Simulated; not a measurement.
Write a Python script for the program's Python interface that makes a ladder of methods at one geometry of C2H6BClGe, SMILES C[B]1[CH2][GeH]1[Cl]. Use (for the species named): LC-wPBE, def2-SVP basis, multiplicity 1. The script varies functional: lc_wpbe, pbe, hse06, cam_b3lyp, blyp, lda.

```yaml
atoms:
  - { symbol: C, position_ang: [-1.5049, 0.6498, -0.7273] }
  - { symbol: B, position_ang: [-0.2329, 0.0010, -0.2140] }
  - { symbol: C, position_ang: [1.0493, -0.8032, -0.4736] }
  - { symbol: Ge, position_ang: [1.2006, -0.4775, 1.3622] }
  - { symbol: Cl, position_ang: [2.0522, 1.3606, 1.9723] }
  - { symbol: H, position_ang: [-1.2925, 1.4843, -1.4912] }
  - { symbol: H, position_ang: [-2.0580, 1.1703, 0.1156] }
  - { symbol: H, position_ang: [-2.1692, -0.0524, -1.2129] }
  - { symbol: H, position_ang: [1.8470, -0.2262, -0.9974] }
  - { symbol: H, position_ang: [0.9020, -1.8620, -0.7130] }
  - { symbol: H, position_ang: [0.2717, -1.3018, 2.3999] }
```

`methods_c2h6bclge.py`:
```python
"""C2H6BClGe at several levels of theory."""

from pathlib import Path
import logging
import sys

import dft as az
import numpy as np

logging.basicConfig(stream=sys.stdout, format="[%(levelname)s] %(message)s")
logger = logging.getLogger("calc")
logger.setLevel(logging.INFO)

BASIS_SET = "def2-SVP"

geometry_ang = [
    ("C", (-1.5049, 0.6498, -0.7273)),
    ("B", (-0.2329, 0.001, -0.214)),
    ("C", (1.0493, -0.8032, -0.4736)),
    ("Ge", (1.2006, -0.4775, 1.3622)),
    ("Cl", (2.0522, 1.3606, 1.9723)),
    ("H", (-1.2925, 1.4843, -1.4912)),
    ("H", (-2.058, 1.1703, 0.1156)),
    ("H", (-2.1692, -0.0524, -1.2129)),
    ("H", (1.847, -0.2262, -0.9974)),
    ("H", (0.902, -1.862, -0.713)),
    ("H", (0.2717, -1.3018, 2.3999)),
]
c2h6bclge = az.Crystal.molecule()
for symbol, xyz in geometry_ang:
    c2h6bclge = c2h6bclge.atom(symbol, xyz)

calculation = c2h6bclge.calculation().basis(gaussian=BASIS_SET)

logger.info("functional    E (Ha)        dipole (D)   HOMO (eV)  LUMO (eV)")
for name in ["lc_wpbe", "pbe", "hse06", "cam_b3lyp", "blyp", "lda"]:
    r = calculation.functional(name).forces().orbitals().run(runs_dir="runs").report
    lines = Path(r["orbitals_path"]).read_text().splitlines()
    field_of = lambda key: [line.split("=")[1].strip() for line in lines if line.startswith(key)]
    orbitals = [(27.211386 * float(e), s, float(n)) for e, s, n in zip(field_of("Ene="), field_of("Spin="), field_of("Occup="))]
    homo = max(e for e, _, n in orbitals if n > 0.5)
    lumo = min(e for e, _, n in orbitals if n < 0.5)
    dipole = 4.803205 * np.linalg.norm(r["charge_distribution"]["dipole_moment_e_ang"])
    logger.info(f"{name:10s} {r['free_energy_ev'] / 27.211386246:14.6f} {dipole:9.3f} {homo:11.3f} {lumo:10.3f}")
```

Running `python methods_c2h6bclge.py` prints:
```text
[INFO] functional    E (Ha)        dipole (D)   HOMO (eV)  LUMO (eV)
[INFO] lc_wpbe      -2640.859240     2.817      -7.273      0.839
[INFO] pbe          -2640.679058     2.773      -3.961     -2.449
[INFO] hse06        -2640.779492     2.826      -4.531     -1.889
[INFO] cam_b3lyp    -2641.391114     2.734      -6.028     -0.267
[INFO] blyp         -2641.313572     2.674      -3.774     -2.227
[INFO] lda          -2635.650115     2.846      -4.051     -2.666
```

What to keep in mind:
- Total energies depend on the basis set; only differences at equal settings carry meaning.
- The geometry is a force-field or estimated start, not a minimum of this method, and the basis set is short of its limit. A lower total doesn't mark the better method: functionals have no common bound, and MP2 and coupled cluster aren't variational.
- Levels such as HOMO and LUMO are orbital energies: with these approximate functionals they aren't the ionisation energy and electron affinity, and their gap isn't the fundamental gap.
- hse06 follows the composition of plane-wave codes, whose totals differ by tens of mHa, up to about 0.1 Ha, from the form usual in Gaussian-basis programs (wpbeh).
- The whole script took 38 s on 1 thread of Arm Neoverse V1, on a shared host, peak memory 0.41 GiB.
